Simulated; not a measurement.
# AlClFH2N: molecular dynamics, part 2 of 2

The plan is to follow the molecule's vibrations and see whether its bonds hold. The start is relaxed first. Runs: 150 steps of 0.5 fs at constant energy, with velocities drawn for 300 K; 150 steps of 0.25 fs under a Langevin thermostat, set from 1500 K to 3000 K by a schedule.

RKS revPBE/def2-SVP.

## 6. Frames from the trajectory

Extended XYZ, with forces in eV/Å:

```xyz
6
time_fs=9.5 T=130 dE=0.0880
Al    0.027   -0.021   -0.027    0.334    0.604   -2.476
F     0.006   -0.521    1.517   -0.076   -0.503    1.782
N     1.601   -0.014   -0.909   -0.300   -0.086    0.363
H     2.482   -0.293   -0.466   -0.104   -0.010    0.138
H     1.795    0.146   -1.898   -0.275    0.111   -0.063
Cl   -1.793    0.548   -1.003    0.422   -0.116    0.255
6
time_fs=19.0 T=211 dE=0.0463
Al    0.032    0.003   -0.063   -0.226   -0.234    0.216
F     0.026   -0.541    1.543   -0.110    0.237   -0.342
N     1.611   -0.026   -0.878   -0.627    0.080    0.166
H     2.435   -0.323   -0.356    0.229   -0.014   -0.252
H     1.741    0.080   -1.883    0.304    0.012    0.011
Cl   -1.808    0.549   -1.005    0.430   -0.081    0.201
6
time_fs=28.0 T=45 dE=0.1320
Al    0.030    0.019   -0.096   -0.686   -0.774    2.016
F     0.040   -0.552    1.560   -0.185    0.656   -1.490
N     1.600   -0.036   -0.844    1.116   -0.075   -0.861
H     2.469   -0.345   -0.395   -0.260    0.024    0.282
H     1.825    0.048   -1.840   -0.266    0.176   -0.022
Cl   -1.813    0.548   -1.002    0.281   -0.008    0.075
6
time_fs=37.5 T=190 dE=0.0568
Al    0.012    0.015   -0.077    0.478   -0.367    0.220
F     0.046   -0.538    1.521   -0.219    0.192   -0.172
N     1.626   -0.047   -0.846   -0.714    0.125    0.072
H     2.423   -0.368   -0.288    0.071    0.068   -0.333
H     1.821    0.127   -1.835    0.266   -0.048    0.190
Cl   -1.812    0.546   -0.998    0.117    0.031    0.023
6
time_fs=47.0 T=83 dE=0.1125
Al    0.007    0.001   -0.055    0.673    0.474   -2.227
F     0.043   -0.517    1.479   -0.178   -0.593    2.017
N     1.619   -0.052   -0.848   -0.075    0.076   -0.042
H     2.441   -0.364   -0.317   -0.182    0.017    0.070
H     1.946    0.213   -1.784   -0.358    0.015    0.132
Cl   -1.808    0.545   -0.992    0.120    0.011    0.051
6
time_fs=56.0 T=223 dE=0.0400
Al    0.019   -0.003   -0.085   -0.191   -0.053    0.122
F     0.033   -0.516    1.506   -0.175   -0.077    0.311
N     1.598   -0.052   -0.846    0.772    0.118   -0.403
H     2.416   -0.368   -0.303   -0.244    0.122   -0.208
H     1.903    0.328   -1.752   -0.147   -0.160    0.243
Cl   -1.801    0.545   -0.986   -0.015    0.051   -0.065
6
time_fs=65.5 T=95 dE=0.1061
Al    0.027   -0.009   -0.114   -0.539   -0.554    2.105
F     0.014   -0.519    1.550   -0.101    0.377   -1.313
N     1.597   -0.046   -0.861    0.628    0.172   -0.490
H     2.413   -0.350   -0.315   -0.053    0.183   -0.373
H     1.824    0.415   -1.750    0.226   -0.269    0.253
Cl   -1.794    0.545   -0.982   -0.162    0.091   -0.182
6
time_fs=75.0 T=211 dE=0.0460
Al    0.023   -0.030   -0.085    0.529   -0.093    0.417
F    -0.010   -0.508    1.543   -0.040    0.069   -0.449
N     1.617   -0.032   -0.896    0.372    0.228   -0.234
H     2.506   -0.285   -0.441   -0.386   -0.065    0.180
H     1.891    0.412   -1.786   -0.470   -0.148    0.174
Cl   -1.791    0.548   -0.981   -0.005    0.009   -0.089
```

Reading of run 1. The temperature starts at 300 K and averages 139 K in the second half, where it ranges from 62 to 226 K. About half is expected from a start at a minimum: kinetic energy passes into potential energy until both shares match. The total energy strays from its start by at most 0.08 meV/atom, 0.6 % of the mean kinetic energy, which is good for a step of 0.5 fs. No bond forms or breaks.

## 7. Run 2

150 steps of 0.25 fs under a Langevin thermostat, set from 1500 K to 3000 K by a schedule, starting from the last frame of an earlier run, with new velocities.

input.yaml

```yaml
crystal:
  periodic: [false, false, false]
  atoms:
    - { symbol: Al, position_ang: [0.022802, -0.030107, -0.084979] }
    - { symbol: F, position_ang: [-0.009809, -0.507802, 1.543199] }
    - { symbol: "N", position_ang: [1.616836, -0.032259, -0.896498] }
    - { symbol: H, position_ang: [2.505695, -0.284813, -0.441128] }
    - { symbol: H, position_ang: [1.89099, 0.411937, -1.78605] }
    - { symbol: Cl, position_ang: [-1.790786, 0.54806, -0.980997] }
basis:
  gaussian: { orbitals: def2-SVP }
hamiltonian:
  xc: revpbe
md:
  timestep: 0.25
  n_steps: 150
  ensemble: nvt_langevin
  temperature: 1500.0
  initial_velocities: maxwell_boltzmann
  seed: 517424
  friction: 0.05
  temperature_schedule:
    - { n_steps: 37, end_temperature: 1500.0 }
    - { n_steps: 113, end_temperature: 3000.0 }
```

Started as:

```
$ dft run input.yaml --threads 1 --pin off --max-ram 2048MiB --backend cpu --events-out ev --progress --plain --runs-dir out
```

The program printed (excerpt; [...] marks lines left out):

```text
Warning: RAYON_NUM_THREADS=1 ignored (pool sized by the plan → 1); use --threads N
[...]
Functional definition: revPBE
[...]
824 factors; their error is unknown
[...]
mean field -23349.32650468 eV, -858.0719223049 hartree, gradient 6.1e-5 eV, S^2 0.000000; 0 other end points of the search recorded, 0 dependent functions left out
[...]
reference -23349.32654929 eV, -858.0719239446 hartree; 24, 24 occupied and 50, 50 virtual orbitals, 824 factors
md step     0: t =     0.00 fs  T =  1250.0 K (target 1500.0 K)  F+E_penalty+E_count = -23349.32650468 eV  E_kin = 0.969450 eV  (25 SCF iters)
[...]
md step    18: t =     4.50 fs  T =   985.9 K (target 1500.0 K)  F+E_penalty+E_count = -23349.11617395 eV  E_kin = 0.764650 eV  (29 SCF iters)
[...]
md step    36: t =     9.00 fs  T =  1442.0 K (target 1500.0 K)  F+E_penalty+E_count = -23349.25396466 eV  E_kin = 1.118350 eV  (29 SCF iters)
[...]
md step    54: t =    13.50 fs  T =  1355.8 K (target 1719.0 K)  F+E_penalty+E_count = -23348.83162190 eV  E_kin = 1.051500 eV  (26 SCF iters)
[...]
md step    72: t =    18.00 fs  T =  1647.4 K (target 1958.0 K)  F+E_penalty+E_count = -23348.62303788 eV  E_kin = 1.277650 eV  (28 SCF iters)
md step    73: t =    18.25 fs  T =  1755.4 K (target 1971.2 K)  F+E_penalty+E_count = -23348.62995711 eV  E_kin = 1.361420 eV  (26 SCF iters)
md step    74: t =    18.50 fs  T =  1476.7 K (target 1984.5 K)  F+E_penalty+E_count = -23348.63605732 eV  E_kin = 1.145245 eV  (29 SCF iters)
```

## 8. The log goes on: dynamics from the last frame of an earlier run

Output, continued (excerpt; [...] marks lines left out):

```text
md step    75: t =    18.75 fs  T =  1514.2 K (target 1997.8 K)  F+E_penalty+E_count = -23348.64140305 eV  E_kin = 1.174349 eV  (29 SCF iters)
[...]
md step    94: t =    23.50 fs  T =  1421.6 K (target 2250.0 K)  F+E_penalty+E_count = -23348.86977845 eV  E_kin = 1.102504 eV  (29 SCF iters)
[...]
md step   113: t =    28.25 fs  T =  1365.3 K (target 2502.2 K)  F+E_penalty+E_count = -23348.69086357 eV  E_kin = 1.058903 eV  (29 SCF iters)
[...]
md step   132: t =    33.00 fs  T =  1759.4 K (target 2754.4 K)  F+E_penalty+E_count = -23348.33229294 eV  E_kin = 1.364530 eV  (30 SCF iters)
[...]
md step   149: t =    37.25 fs  T =  1348.2 K (target 2980.1 K)  F+E_penalty+E_count = -23348.26340199 eV  E_kin = 1.045588 eV  (29 SCF iters)
[...]
md step   150: t =    37.50 fs  T =  1349.7 K (target 2993.4 K)  F+E_penalty+E_count = -23348.27669252 eV  E_kin = 1.046742 eV  (26 SCF iters)
Total energy: -23348.27673893 eV, -858.0333441251 hartree
Atom 0 at    -0.053303     0.125133    -0.149414 Å, force     3.057854    -0.500145    -1.462438 eV/Å
Atom 1 at     0.155377    -0.423565     1.402613 Å, force    -0.555627     0.048692     0.799345 eV/Å
Atom 2 at     1.859280    -0.138119    -0.904401 Å, force    -3.440665    -0.281435     0.090237 eV/Å
Atom 3 at     2.680910     0.436410    -0.809207 Å, force     0.529459     0.919765     0.894248 eV/Å
Atom 4 at     1.802851    -0.180895    -1.924723 Å, force    -0.241857    -0.212468    -0.586493 eV/Å
Atom 5 at    -1.966157     0.269476    -1.112194 Å, force     0.650835     0.025591     0.265102 eV/Å
Dipole moment:     0.128850     0.343035    -0.338830 e Å
```

It took 4.7 min on 1 thread of Arm Neoverse V1, shared host; peak memory 0.12 GiB.

## 9. Frames and traces

The trajectory, every 11 steps (energies from step 0):

```csv
time (fs),T (K),potential energy change (meV/atom)
0.0,1250,0.0
2.8,1070,32.1
5.5,933,41.5
8.2,1437,11.0
11.0,1534,30.2
13.8,1170,87.1
16.5,1458,116.8
19.2,1630,110.3
22.0,1309,82.3
24.8,1048,79.9
27.5,1356,93.3
30.2,1526,145.2
33.0,1759,165.7
35.8,1092,175.6
37.5,1350,175.0
```

time (fs), T (K) and a bar:
```
      0.0       1250 #################
      1.8        522 
      3.2        896 #########
      5.0        835 #######
      6.5       1095 #############
      8.2       1437 #####################
      9.8       1728 ############################
     11.5       1828 ##############################
     13.0       1535 #######################
     14.8       1206 ################
     16.2       1375 ####################
     18.0       1647 ##########################
     19.5       1586 ########################
     21.2       1386 ####################
     22.8       1417 #####################
     24.5       1059 ############
     26.0       1179 ###############
     27.8       1395 ####################
     29.2       1652 ##########################
     31.0       1688 ###########################
     32.5       1743 ############################
     34.2       1392 ####################
     35.8       1092 #############
     37.5       1350 ###################
```

## 10. Frames from the trajectory

Extended XYZ, with forces in eV/Å:

```xyz
6
time_fs=4.8 T=873 dE=0.2264
Al    0.042   -0.024   -0.103    0.260    0.253   -0.568
F     0.005   -0.499    1.492   -0.063   -0.196    0.446
N     1.648   -0.054   -0.893    1.074   -0.371    1.250
H     2.566   -0.201   -0.409   -1.141   -0.467    0.632
H     2.069    0.428   -1.654   -0.542    0.875   -1.796
Cl   -1.823    0.522   -0.978    0.412   -0.093    0.035
6
time_fs=9.5 T=1674 dE=0.1037
Al    0.073   -0.009   -0.155   -0.638    0.040    0.077
F    -0.018   -0.476    1.462    0.073   -0.027   -0.066
N     1.703   -0.068   -0.881   -1.151    1.066   -1.824
H     2.446   -0.244   -0.246    1.239   -0.215    0.742
H     2.024    0.470   -1.728   -0.321   -0.752    1.020
Cl   -1.864    0.479   -0.979    0.798   -0.112    0.050
6
time_fs=14.0 T=1136 dE=0.5478
Al    0.125    0.003   -0.192   -2.371   -0.102    0.293
F    -0.026   -0.450    1.434    0.258    0.102   -0.243
N     1.738   -0.077   -0.904   -1.006   -0.958    2.910
H     2.366   -0.108   -0.047    0.162    0.405   -2.093
H     1.861    0.328   -1.797    1.440    0.757   -1.107
Cl   -1.917    0.439   -0.994    1.517   -0.203    0.239
6
time_fs=18.8 T=1514 dE=0.6851
Al    0.161    0.059   -0.216   -2.466   -0.465    0.090
F     0.008   -0.440    1.397    0.270    0.250   -0.237
N     1.790   -0.067   -0.938   -2.686   -0.443   -0.621
H     2.366    0.135   -0.144    1.799    0.523   -0.194
H     1.842    0.215   -1.926    1.201    0.282    0.631
Cl   -1.953    0.405   -1.008    1.883   -0.147    0.331
6
time_fs=23.5 T=1422 dE=0.4567
Al    0.139    0.116   -0.254   -1.171   -0.965    0.978
F     0.054   -0.431    1.397    0.145    0.651   -1.254
N     1.815   -0.054   -0.965   -0.265    0.913    0.871
H     2.559    0.382   -0.335   -0.849   -0.656   -1.151
H     1.954    0.178   -1.959    0.310    0.116    0.239
Cl   -1.975    0.370   -1.030    1.830   -0.059    0.316
6
time_fs=28.0 T=1343 dE=0.6051
Al    0.080    0.137   -0.239    0.397   -0.913    0.317
F     0.096   -0.419    1.388   -0.184    0.537   -0.816
N     1.842   -0.077   -0.943   -1.151    0.874    0.698
H     2.620    0.510   -0.581   -0.438   -0.325    0.748
H     1.960    0.162   -1.915   -0.330   -0.139   -1.330
Cl   -2.002    0.344   -1.057    1.707   -0.033    0.383
6
time_fs=32.8 T=1567 dE=0.9969
Al   -0.004    0.131   -0.194    1.930   -0.641   -0.519
F     0.127   -0.421    1.395   -0.467    0.272   -0.042
N     1.859   -0.121   -0.908   -0.348    2.135   -0.400
H     2.695    0.577   -0.770   -1.776   -1.148    0.954
H     1.863    0.077   -1.928   -0.561   -0.611   -0.361
Cl   -2.003    0.301   -1.085    1.222   -0.007    0.368
6
time_fs=37.5 T=1350 dE=1.0498
Al   -0.053    0.125   -0.149    3.058   -0.500   -1.462
F     0.155   -0.424    1.403   -0.556    0.049    0.799
N     1.859   -0.138   -0.904   -3.441   -0.281    0.090
H     2.681    0.436   -0.809    0.529    0.920    0.894
H     1.803   -0.181   -1.925   -0.242   -0.212   -0.587
Cl   -1.966    0.270   -1.112    0.651    0.026    0.265
```

On run 2: Under a schedule from 1500 to 3000 K over 38 fs, the atoms average 1199 K over the last tenth of the run. Such a rate, of order 10^17 K/s, is far beyond any furnace or quench, and the atoms lag the set-point. The bonds all hold.

## 11. Results

What follows sums up all 2 parts.

```
                                 quantity                                     value
                  relaxation of the start                  13 moves, 0.744 eV lower
                            run 1: length                       150 steps of 0.5 fs
  run 1: temperature, first and last step                             300 and 211 K
          run 1: temperature, second half              mean 139 K, from 62 to 226 K
     run 1: potential energy, second half   +14 meV/atom from this run's first step
run 1: largest change of the total energy                             0.08 meV/atom
            run 1: bonds formed or broken                                         0
                            run 2: length                      150 steps of 0.25 fs
  run 2: temperature, first and last step                           1250 and 1350 K
          run 2: temperature, second half           mean 1412 K, from 853 to 1872 K
     run 2: potential energy, second half  +123 meV/atom from this run's first step
            run 2: bonds formed or broken                                         0
```

**Reading.** Mean temperatures of the second halves: 139 K, 1412 K. No bond formed or broke in any run. 38 fs on 6 atoms is far too short and small for converged averages. The nuclei move classically, without zero-point motion, which matters most for hydrogen.
